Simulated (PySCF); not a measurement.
# NdH6O6 (-3): ligand-field states

Wanted: ligand-field states for NdH6O6 (-3).

Computed with PySCF 2.14.0 and routines of our own; the level stands in each step. Atoms count from 0.

### Step 1. The starting structure

13 atoms, charge -3, states of the metal's open shell are computed; geometry from: model geometry, bond lengths from ionic radii.

### Step 2. Ligand-field states: state-averaged CASSCF in water

What the job is given:

```
{"job": {"kind": "lf", "basis": {"metal": "x2c-TZVPall", "ligand": "x2c-SVPall"}, "nevpt": false, "solvent": "water"}, "charge": -3, "metal": "Nd", "open_shell": "f3"}
Nd     0.000000     0.000000     0.000000
O      0.000000     0.000000     2.353000
H      0.800000     0.000000     2.893000
O      0.000000     0.000000    -2.353000
H     -0.800000     0.000000    -2.893000
O      2.353000     0.000000     0.000000
H      2.893000     0.800000     0.000000
O     -2.353000     0.000000     0.000000
H     -2.893000    -0.800000     0.000000
O      0.000000     2.353000     0.000000
H      0.000000     2.893000     0.800000
O     -0.000000    -2.353000     0.000000
H     -0.000000    -2.893000    -0.800000
```

With the program's defaults for keys left out, this is: state-averaged CASSCF of the metal f shell, state-interaction spin-orbit coupling.

Launch:

```sh
> OMP_NUM_THREADS=1 python lf_run.py task.json out
```

This one command runs all jobs of the session in turn.

Log:

```text
basis functions 218, electrons 117, active (3e, 7o)
stage 1: DIIS on the effective Fock matrix, level shift 0.30
cycle   1  E = -10064.1843465537  dE = -1.006e+04  max|g| = 3.845e+00
cycle   2  E = -10070.3215633520  dE = -6.137e+00  max|g| = 2.507e+00
cycle   3  E = -10071.9058103996  dE = -1.584e+00  max|g| = 1.828e+00
cycle   4  E = -10073.0126870747  dE = -1.107e+00  max|g| = 1.501e-01
cycle   5  E = -10073.1078359695  dE = -9.515e-02  max|g| = 8.315e-02
cycle   6  E = -10073.1247610753  dE = -1.693e-02  max|g| = 8.087e-02
cycle   7  E = -10073.1302675304  dE = -5.506e-03  max|g| = 6.514e-02
cycle   8  E = -10073.1332101002  dE = -2.943e-03  max|g| = 6.801e-02
cycle   9  E = -10073.1357395541  dE = -2.529e-03  max|g| = 4.533e-02
cycle  10  E = -10073.1362585425  dE = -5.190e-04  max|g| = 3.984e-02
cycle  11  E = -10073.1366165452  dE = -3.580e-04  max|g| = 3.565e-02
cycle  12  E = -10073.1367774386  dE = -1.609e-04  max|g| = 3.135e-02
cycle  13  E = -10073.1369122459  dE = -1.348e-04  max|g| = 2.975e-02
cycle  14  E = -10073.1370344268  dE = -1.222e-04  max|g| = 2.699e-02
cycle  15  E = -10073.1371185330  dE = -8.411e-05  max|g| = 2.603e-02
cycle  16  E = -10073.1372240185  dE = -1.055e-04  max|g| = 2.296e-02
cycle  17  E = -10073.1373668659  dE = -1.428e-04  max|g| = 2.048e-02
cycle  18  E = -10073.1374749796  dE = -1.081e-04  max|g| = 1.644e-02
cycle  19  E = -10073.1375203748  dE = -4.540e-05  max|g| = 1.533e-02
cycle  20  E = -10073.1375563133  dE = -3.594e-05  max|g| = 1.323e-02
cycle  21  E = -10073.1375729958  dE = -1.668e-05  max|g| = 1.277e-02
cycle  22  E = -10073.1375755480  dE = -2.552e-06  max|g| = 1.402e-02
cycle  23  E = -10073.1375813285  dE = -5.780e-06  max|g| = 1.432e-02
cycle  24  E = -10073.1375883370  dE = -7.008e-06  max|g| = 1.444e-02
cycle  25  E = -10073.1376223515  dE = -3.401e-05  max|g| = 1.340e-02
cycle  26  E = -10073.1376768498  dE = -5.450e-05  max|g| = 1.138e-02
stage 2: quasi-Newton rotations from the point of smallest gradient
cycle  28  E = -10073.1378483608  dE = -1.715e-04  max|g| = 2.001e-03
cycle  29  E = -10073.1378595485  dE = -1.119e-05  max|g| = 1.694e-03
cycle  30  E = -10073.1378612580  dE = -1.709e-06  max|g| = 3.382e-04
cycle  31  E = -10073.1378613856  dE = -1.276e-07  max|g| = 7.500e-05
cycle  32  E = -10073.1378614110  dE = -2.538e-08  max|g| = 6.466e-05
cycle  33  E = -10073.1378614134  dE = -2.372e-09  max|g| = 8.186e-06
converged average energy = -10073.1378614134

 mult deg   label        CASSCF/cm-1   NEVPT2/cm-1
   4   1   4Au                 0.0
   4   1   4Au               227.1
   4   2   4Eu               247.4
   4   2   4Eu               433.5
   4   2   4Eu               774.9
   4   1   4Au               820.8
   4   1   4Au               882.5
   4   2   4Eu               898.9
   4   1   4Au              1011.8
   2   2   2Eu             14297.8
   2   1   2Au             14311.2
   2   1   2Au             14377.0
   2   2   2Eu             14384.8
   4   2   4Eu             14517.5
   4   1   4Au             14629.2
   2   2   2Eu             14684.4
   2   1   2Au             14701.8
   2   2   2Eu             14722.3
   4   1   4Au             14769.5
   4   2   4Eu             14850.5
   4   1   4Au             14961.0
   4   1   4Au             15100.0
   2   3   2T2u            18959.0
   2   2   2Eu             18997.6
   2   1   2Au             19045.6
   2   2   2Eu             19072.9
   2   1   2Au             19076.2
   2   1   2Au             21304.8
   2   2   2Eu             21312.8
   2   1   2Au             21361.2
   2   2   2Eu             21455.0
   2   1   2Au             21674.0
   2   2   2Eu             21852.2
   2   1   2Au             21941.4
   2   2   2Eu             22009.9
   2   2   2Eu             22094.0
   2   1   2Au             22124.7
   4   1   4Au             22288.0
   4   2   4Eu             22400.5
   4   2   4Eu             22824.4
   4   1   4Au             23271.3
   4   2   4Eu             23290.9
   4   1   4Au             23879.2
   2   1   2Au             26192.0
   2   2   2Eu             26268.9
   2   1   2Au             26329.3
   2   2   2Eu             26410.7
   2   2   2Eu             26459.9
   2   2   2Eu             34244.8
   2   1   2Au             34255.4
   2   1   2Au             34323.9
   2   1   2Au             34535.7
   2   2   2Eu             34539.5
   2   2   2Eu             34695.5
   2   1   2Au             34859.2
   2   2   2Eu             34869.8
   2   1   2Au             35060.6
   2   2   2Eu             35439.6
   2   1   2Au             35466.9
   2   1   2Au             35480.7

spin-orbit levels / cm-1
      0.00  x2  4Au 0.26 4Au 0.26 4Eu 0.21
     33.22  x2  4Eu 0.37 4Eu 0.22 4Au 0.22
    189.17  x2  4Eu 0.41 4Eu 0.22 4Eu 0.14
    480.68  x2  4Eu 0.43 4Eu 0.23 4Au 0.21
    540.36  x2  4Au 0.23 4Eu 0.22 4Au 0.19
   2022.97  x2  4Eu 0.31 4Eu 0.17 4Au 0.15
   2029.03  x2  4Eu 0.31 4Eu 0.29 4Au 0.19
   2034.92  x2  4Eu 0.29 4Eu 0.21 4Au 0.18
   2312.86  x2  4Eu 0.27 4Eu 0.24 4Au 0.13
   2318.98  x2  4Au 0.24 4Eu 0.22 4Au 0.16
   2348.21  x2  4Eu 0.32 4Eu 0.30 4Au 0.09
   4049.79  x2  4Eu 0.46 4Eu 0.22 4Au 0.21
   4060.53  x2  4Eu 0.35 4Au 0.21 4Eu 0.19
   4067.71  x2  4Eu 0.21 4Eu 0.21 4Au 0.18
   4373.42  x2  4Eu 0.30 4Au 0.25 4Eu 0.12
   4379.92  x2  4Au 0.33 4Eu 0.22 4Au 0.09
   4384.77  x2  4Eu 0.30 4Eu 0.24 4Au 0.16
   4420.03  x2  4Eu 0.37 4Eu 0.19 4Au 0.18
   6078.96  x2  4Au 0.27 4Au 0.25 4Eu 0.23
   6086.91  x2  4Eu 0.44 4Eu 0.21 4Au 0.20
   6215.29  x2  4Eu 0.52 4Eu 0.31 4Au 0.09
   6543.93  x2  4Eu 0.34 4Eu 0.32 4Eu 0.08
   6571.21  x2  4Eu 0.31 4Eu 0.20 4Au 0.13
   6622.25  x2  4Eu 0.38 4Au 0.26 4Eu 0.17
   6687.89  x2  4Au 0.32 4Au 0.30 4Au 0.11
   6700.48  x2  4Eu 0.50 4Au 0.27 4Eu 0.08
  15379.89  x2  2Eu 0.48 2Au 0.29 2Au 0.07
  15526.19  x2  2Au 0.22 4Eu 0.19 2Eu 0.10
  15562.66  x2  2Eu 0.39 2Eu 0.10 2Eu 0.09
  15655.53  x2  4Eu 0.24 4Eu 0.21 4Au 0.10
```

Wall time 38 s (1 thread of Intel Xeon Platinum 8559C, shared host); peak memory 0.67 GiB.

Warnings kept with the result: spin Hamiltonian not valid, low-lying orbital states.

In short:

| quantity | value |
| --- | --- |
| spin-orbit constant ζ | 917 cm⁻¹ |

Powder susceptibility:

| T (K) | χT (cm³ K/mol) | μ(eff) |
| --- | --- | --- |
| 2 | 0.493 | 1.99 |
| 5 | 0.542 | 2.08 |
| 10 | 0.622 | 2.23 |
| 20 | 0.743 | 2.44 |
| 30 | 0.821 | 2.56 |
| 50 | 0.931 | 2.73 |
| 75 | 1.040 | 2.88 |
| 100 | 1.129 | 3.00 |
| 150 | 1.262 | 3.18 |
| 200 | 1.358 | 3.29 |
| 250 | 1.429 | 3.38 |
| 300 | 1.483 | 3.44 |

### Step 3. Ligand-field states: state-averaged CASSCF (axial bond length × 0.9) in water

What the job is given:

```
{"job": {"kind": "lf", "basis": {"metal": "x2c-TZVPall", "ligand": "x2c-SVPall"}, "nevpt": false, "solvent": "water", "reuse": true}, "charge": -3, "metal": "Nd", "open_shell": "f3"}
Nd     0.000000     0.000000     0.000000
O      0.000000     0.000000     2.117700
H      0.800000     0.000000     2.657700
O      0.000000     0.000000    -2.117700
H     -0.800000     0.000000    -2.657700
O      2.353000     0.000000     0.000000
H      2.893000     0.800000     0.000000
O     -2.353000     0.000000     0.000000
H     -2.893000    -0.800000     0.000000
O      0.000000     2.353000     0.000000
H      0.000000     2.893000     0.800000
O     -0.000000    -2.353000     0.000000
H     -0.000000    -2.893000    -0.800000
```

Method: state-averaged CASSCF of the metal f shell, state-interaction spin-orbit coupling.

Log:

```text
basis functions 218, electrons 117, active (3e, 7o)
start from the orbitals of the previous structure
stage 1: DIIS on the effective Fock matrix, level shift 0.30
cycle   1  E = -10070.5302605166  dE = -1.007e+04  max|g| = 2.557e+01
cycle   2  E = -10072.9542421119  dE = -2.424e+00  max|g| = 3.903e-01
cycle   3  E = -10073.0600970548  dE = -1.059e-01  max|g| = 1.581e-01
cycle   4  E = -10073.0575773074  dE =  2.520e-03  max|g| = 1.756e-01
cycle   5  E = -10073.0806385602  dE = -2.306e-02  max|g| = 1.503e-01
cycle   6  E = -10073.0978990227  dE = -1.726e-02  max|g| = 2.900e-02
cycle   7  E = -10073.0988797187  dE = -9.807e-04  max|g| = 1.698e-02
cycle   8  E = -10073.0990852528  dE = -2.055e-04  max|g| = 1.517e-02
cycle   9  E = -10073.0992665868  dE = -1.813e-04  max|g| = 1.016e-02
cycle  10  E = -10073.0993271022  dE = -6.052e-05  max|g| = 5.894e-03
...
cycle  35  E = -10073.0993847867  dE =  8.304e-09  max|g| = 4.578e-04
cycle  36  E = -10073.0993847795  dE =  7.283e-09  max|g| = 4.672e-04
cycle  37  E = -10073.0993847730  dE =  6.512e-09  max|g| = 4.770e-04
cycle  38  E = -10073.0993847664  dE =  6.527e-09  max|g| = 4.819e-04
cycle  39  E = -10073.0993847599  dE =  6.523e-09  max|g| = 4.901e-04
cycle  40  E = -10073.0993847518  dE =  8.065e-09  max|g| = 4.970e-04
stage 2: quasi-Newton rotations from the point of smallest gradient
cycle  42  E = -10073.0993849507  dE = -1.059e-07  max|g| = 3.600e-05
cycle  43  E = -10073.0993849560  dE = -5.266e-09  max|g| = 2.075e-05
cycle  44  E = -10073.0993849564  dE = -4.293e-10  max|g| = 1.059e-05
cycle  45  E = -10073.0993849565  dE = -7.640e-11  max|g| = 1.409e-06
converged average energy = -10073.0993849565

 mult deg   label        CASSCF/cm-1   NEVPT2/cm-1
   4   1   4Au                 0.0
   4   1   4Au                90.2
   4   1   4Au               464.7
   4   1   4Au               500.8
   4   1   4Au               590.2
   4   1   4Au               967.3
   4   1   4Au              1047.6
   4   1   4Au              1136.7
   4   1   4Au              1176.4
   4   1   4Au              1270.5
   4   1   4Au              1295.8
   4   1   4Au              1586.6
   4   1   4Au              1637.3
   4   1   4Au             14311.8
   2   1   2Au             14425.0
   2   1   2Au             14433.2
   2   1   2Au             14500.2
   2   1   2Au             14547.6
   2   1   2Au             14565.8
   2   1   2Au             14582.9
   4   1   4Au             14819.2
   2   1   2Au             14897.7
   2   1   2Au             14919.6
   4   1   4Au             14928.0
   2   1   2Au             14933.2
   2   1   2Au             14981.6
   2   1   2Au             14988.2
   4   1   4Au             14997.4
   4   1   4Au             15118.0
   4   1   4Au             15128.5
   4   1   4Au             15252.0
   4   1   4Au             15463.2
   2   1   2Au             18965.7
   2   1   2Au             18978.6
   2   1   2Au             19013.1
   2   1   2Au             19046.6
   2   1   2Au             19081.5
   2   1   2Au             19113.6
   2   1   2Au             19157.9
   2   1   2Au             19396.1
   2   1   2Au             19403.9
   2   1   2Au             20893.0
   2   1   2Au             20895.5
   2   1   2Au             21647.7
   2   1   2Au             21689.9
   2   1   2Au             21751.5
   2   1   2Au             21770.5
   2   1   2Au             21850.8
   2   1   2Au             22157.9
   4   1   4Au             22218.8
   2   1   2Au             22244.9
   2   1   2Au             22315.3
   2   1   2Au             22369.3
   2   1   2Au             22447.6
   2   1   2Au             22518.3
   4   1   4Au             22532.8
   2   1   2Au             22546.3
   2   1   2Au             22579.8
   4   1   4Au             22624.2
   4   1   4Au             22709.9

spin-orbit levels / cm-1
      0.00  x2  4Au 0.43 4Au 0.37 4Au 0.06
    281.52  x2  4Au 0.24 4Au 0.23 4Au 0.22
    580.30  x2  4Au 0.21 4Au 0.15 4Au 0.15
    771.80  x2  4Au 0.18 4Au 0.18 4Au 0.15
   1005.82  x2  4Au 0.19 4Au 0.16 4Au 0.14
   1992.18  x2  4Au 0.40 4Au 0.29 4Au 0.12
   2385.50  x2  4Au 0.30 4Au 0.18 4Au 0.14
   2421.70  x2  4Au 0.24 4Au 0.17 4Au 0.14
   2635.06  x2  4Au 0.18 4Au 0.17 4Au 0.17
   2699.40  x2  4Au 0.18 4Au 0.15 4Au 0.09
   2734.05  x2  4Au 0.16 4Au 0.15 4Au 0.13
   3975.01  x2  4Au 0.42 4Au 0.31 4Au 0.13
   4405.60  x2  4Au 0.30 4Au 0.19 4Au 0.14
   4451.00  x2  4Au 0.22 4Au 0.17 4Au 0.15
   4674.44  x2  4Au 0.19 4Au 0.17 4Au 0.14
   4706.02  x2  4Au 0.17 4Au 0.16 4Au 0.13
   4780.23  x2  4Au 0.21 4Au 0.17 4Au 0.15
   4810.83  x2  4Au 0.22 4Au 0.19 4Au 0.13
   5944.84  x2  4Au 0.45 4Au 0.34 4Au 0.12
   6396.12  x2  4Au 0.24 4Au 0.21 4Au 0.17
   6533.66  x2  4Au 0.23 4Au 0.22 4Au 0.16
   6800.98  x2  4Au 0.20 4Au 0.18 4Au 0.12
   6926.61  x2  4Au 0.23 4Au 0.16 4Au 0.16
   6992.18  x2  4Au 0.30 4Au 0.25 4Au 0.13
   7114.06  x2  4Au 0.24 4Au 0.17 4Au 0.13
   7218.83  x2  4Au 0.43 4Au 0.43
  15488.22  x2  2Au 0.27 2Au 0.13 2Au 0.12
  15661.13  x2  4Au 0.23 4Au 0.14 2Au 0.14
  15762.75  x2  2Au 0.20 2Au 0.11 2Au 0.10
  15810.21  x2  2Au 0.11 2Au 0.11 2Au 0.10
```

Run time: 40 s. Hardware: 1 thread of Intel Xeon Platinum 8559C, shared host; peak memory 0.68 GiB.

Warnings kept with the result: spin Hamiltonian not valid, low-lying orbital states.

Key values:

```
             quantity     value
spin-orbit constant ζ  912 cm⁻¹
```

Powder susceptibility:

| T (K) | χT (cm³ K/mol) | μ(eff) |
| --- | --- | --- |
| 2 | 1.068 | 2.92 |
| 20 | 1.085 | 2.95 |
| 100 | 1.159 | 3.04 |
| 300 | 1.350 | 3.29 |

### Step 4. Ligand-field states: state-averaged CASSCF (axial bond length × 0.95) in water

The job, as its differences from that of step 3:

```diff
@@ -2,6 +2,6 @@
 Nd     0.000000     0.000000     0.000000
-O      0.000000     0.000000     2.117700
-H      0.800000     0.000000     2.657700
-O      0.000000     0.000000    -2.117700
-H     -0.800000     0.000000    -2.657700
+O      0.000000     0.000000     2.235300
+H      0.800000     0.000000     2.775300
+O      0.000000     0.000000    -2.235300
+H     -0.800000     0.000000    -2.775300
 O      2.353000     0.000000     0.000000
```

Method: state-averaged CASSCF of the metal f shell, state-interaction spin-orbit coupling.

Log:

```text
basis functions 218, electrons 117, active (3e, 7o)
start from the orbitals of the previous structure
stage 1: DIIS on the effective Fock matrix, level shift 0.30
cycle   1  E = -10072.2206645782  dE = -1.007e+04  max|g| = 1.760e+01
cycle   2  E = -10073.0831379198  dE = -8.625e-01  max|g| = 2.555e-01
cycle   3  E = -10073.1210263439  dE = -3.789e-02  max|g| = 5.202e-02
cycle   4  E = -10073.1207229223  dE =  3.034e-04  max|g| = 9.132e-02
cycle   5  E = -10073.1252681833  dE = -4.545e-03  max|g| = 5.405e-02
cycle   6  E = -10073.1265756300  dE = -1.307e-03  max|g| = 1.540e-02
cycle   7  E = -10073.1268756935  dE = -3.001e-04  max|g| = 7.346e-03
cycle   8  E = -10073.1268923735  dE = -1.668e-05  max|g| = 7.728e-03
cycle   9  E = -10073.1269103330  dE = -1.796e-05  max|g| = 6.249e-03
cycle  10  E = -10073.1269259227  dE = -1.559e-05  max|g| = 4.173e-03
cycle  11  E = -10073.1269294319  dE = -3.509e-06  max|g| = 4.133e-03
cycle  12  E = -10073.1269316374  dE = -2.205e-06  max|g| = 3.548e-03
cycle  13  E = -10073.1269321784  dE = -5.411e-07  max|g| = 3.384e-03
cycle  14  E = -10073.1269325523  dE = -3.739e-07  max|g| = 3.231e-03
cycle  15  E = -10073.1269336799  dE = -1.128e-06  max|g| = 2.743e-03
cycle  16  E = -10073.1269337036  dE = -2.373e-08  max|g| = 2.734e-03
cycle  17  E = -10073.1269342922  dE = -5.886e-07  max|g| = 2.603e-03
cycle  18  E = -10073.1269355083  dE = -1.216e-06  max|g| = 2.182e-03
cycle  19  E = -10073.1269360503  dE = -5.420e-07  max|g| = 1.780e-03
cycle  20  E = -10073.1269364167  dE = -3.664e-07  max|g| = 1.527e-03
cycle  21  E = -10073.1269368131  dE = -3.963e-07  max|g| = 1.180e-03
cycle  22  E = -10073.1269369193  dE = -1.062e-07  max|g| = 1.126e-03
cycle  23  E = -10073.1269370013  dE = -8.205e-08  max|g| = 1.031e-03
cycle  24  E = -10073.1269369501  dE =  5.120e-08  max|g| = 1.052e-03
cycle  25  E = -10073.1269368677  dE =  8.243e-08  max|g| = 1.145e-03
cycle  26  E = -10073.1269367906  dE =  7.712e-08  max|g| = 1.166e-03
stage 2: quasi-Newton rotations from the point of smallest gradient
cycle  28  E = -10073.1269374166  dE = -4.153e-07  max|g| = 1.854e-04
cycle  29  E = -10073.1269374505  dE = -3.393e-08  max|g| = 8.100e-05
cycle  30  E = -10073.1269374563  dE = -5.735e-09  max|g| = 1.673e-05
cycle  31  E = -10073.1269374566  dE = -3.511e-10  max|g| = 4.408e-06
converged average energy = -10073.1269374566

 mult deg   label        CASSCF/cm-1   NEVPT2/cm-1
   4   1   4Au                 0.0
   4   1   4Au               154.1
   4   1   4Au               339.3
   4   1   4Au               366.7
   4   1   4Au               419.4
   4   1   4Au               645.4
   4   1   4Au               864.8
   4   1   4Au               909.3
   4   1   4Au               958.2
   4   1   4Au              1002.4
   4   1   4Au              1011.9
   4   1   4Au              1129.8
   4   1   4Au              1208.4
   2   1   2Au             14332.0
   2   1   2Au             14338.7
   2   1   2Au             14364.1
   4   1   4Au             14415.7
   2   1   2Au             14425.9
   2   1   2Au             14435.3
   2   1   2Au             14444.4
   4   1   4Au             14639.4
   4   1   4Au             14720.6
   2   1   2Au             14753.3
   2   1   2Au             14772.5
   2   1   2Au             14780.0
   2   1   2Au             14804.8
   2   1   2Au             14811.4
   4   1   4Au             14840.2
   4   1   4Au             14936.8
   4   1   4Au             14940.1
   4   1   4Au             15053.8
   4   1   4Au             15219.1
   2   1   2Au             18947.6
   2   1   2Au             18955.8
   2   1   2Au             18972.7
   2   1   2Au             18999.0
   2   1   2Au             19026.2
   2   1   2Au             19047.9
   2   1   2Au             19082.0
   2   1   2Au             19180.7
   2   1   2Au             19187.4
   2   1   2Au             21117.0
   2   1   2Au             21119.9
   2   1   2Au             21467.8
   2   1   2Au             21492.6
   2   1   2Au             21565.4
   2   1   2Au             21576.7
   2   1   2Au             21701.2
   2   1   2Au             21931.0
   2   1   2Au             21982.4
   2   1   2Au             22077.4
   2   1   2Au             22123.2
   2   1   2Au             22145.5
   2   1   2Au             22219.4
   2   1   2Au             22242.8
   4   1   4Au             22257.6
   2   1   2Au             22270.0
   4   1   4Au             22409.2
   4   1   4Au             22459.0
   4   1   4Au             22755.4

spin-orbit levels / cm-1
      0.00  x2  4Au 0.39 4Au 0.30 4Au 0.07
    110.49  x2  4Au 0.21 4Au 0.20 4Au 0.19
    315.23  x2  4Au 0.26 4Au 0.16 4Au 0.15
    585.40  x2  4Au 0.21 4Au 0.20 4Au 0.20
    694.33  x2  4Au 0.20 4Au 0.18 4Au 0.14
   1987.54  x2  4Au 0.39 4Au 0.19 4Au 0.15
   2153.15  x2  4Au 0.23 4Au 0.21 4Au 0.18
   2169.44  x2  4Au 0.26 4Au 0.20 4Au 0.10
   2423.82  x2  4Au 0.17 4Au 0.16 4Au 0.15
   2440.85  x2  4Au 0.15 4Au 0.14 4Au 0.13
   2471.72  x2  4Au 0.16 4Au 0.13 4Au 0.13
   3996.99  x2  4Au 0.40 4Au 0.21 4Au 0.16
   4179.01  x2  4Au 0.26 4Au 0.24 4Au 0.15
   4201.36  x2  4Au 0.25 4Au 0.16 4Au 0.12
   4476.10  x2  4Au 0.17 4Au 0.16 4Au 0.16
   4487.83  x2  4Au 0.34 4Au 0.10 4Au 0.09
   4512.29  x2  4Au 0.23 4Au 0.13 4Au 0.13
   4538.98  x2  4Au 0.19 4Au 0.15 4Au 0.14
   6009.96  x2  4Au 0.44 4Au 0.27 4Au 0.13
   6194.38  x2  4Au 0.24 4Au 0.21 4Au 0.17
   6321.04  x2  4Au 0.32 4Au 0.19 4Au 0.18
   6624.42  x2  4Au 0.23 4Au 0.19 4Au 0.11
   6700.96  x2  4Au 0.21 4Au 0.15 4Au 0.14
   6736.00  x2  4Au 0.21 4Au 0.19 4Au 0.17
   6822.07  x2  4Au 0.26 4Au 0.18 4Au 0.15
   6850.81  x2  4Au 0.36 4Au 0.32 4Au 0.09
  15409.07  x2  2Au 0.29 2Au 0.21 2Au 0.20
  15564.85  x2  4Au 0.19 2Au 0.12 4Au 0.09
  15621.63  x2  2Au 0.24 2Au 0.09 2Au 0.09
  15694.45  x2  4Au 0.12 2Au 0.09 2Au 0.08
```

It took 31 s on 1 thread of Intel Xeon Platinum 8559C, shared host; peak memory 0.69 GiB.

Warnings kept with the result: spin Hamiltonian not valid, low-lying orbital states.

Key values:

```
             quantity     value
spin-orbit constant ζ  915 cm⁻¹
```

Powder susceptibility:

```csv
T (K),χT (cm³ K/mol),μ(eff)
2,0.939,2.74
20,0.984,2.81
100,1.127,3.00
300,1.430,3.38
```

[end of part 1 of 2]
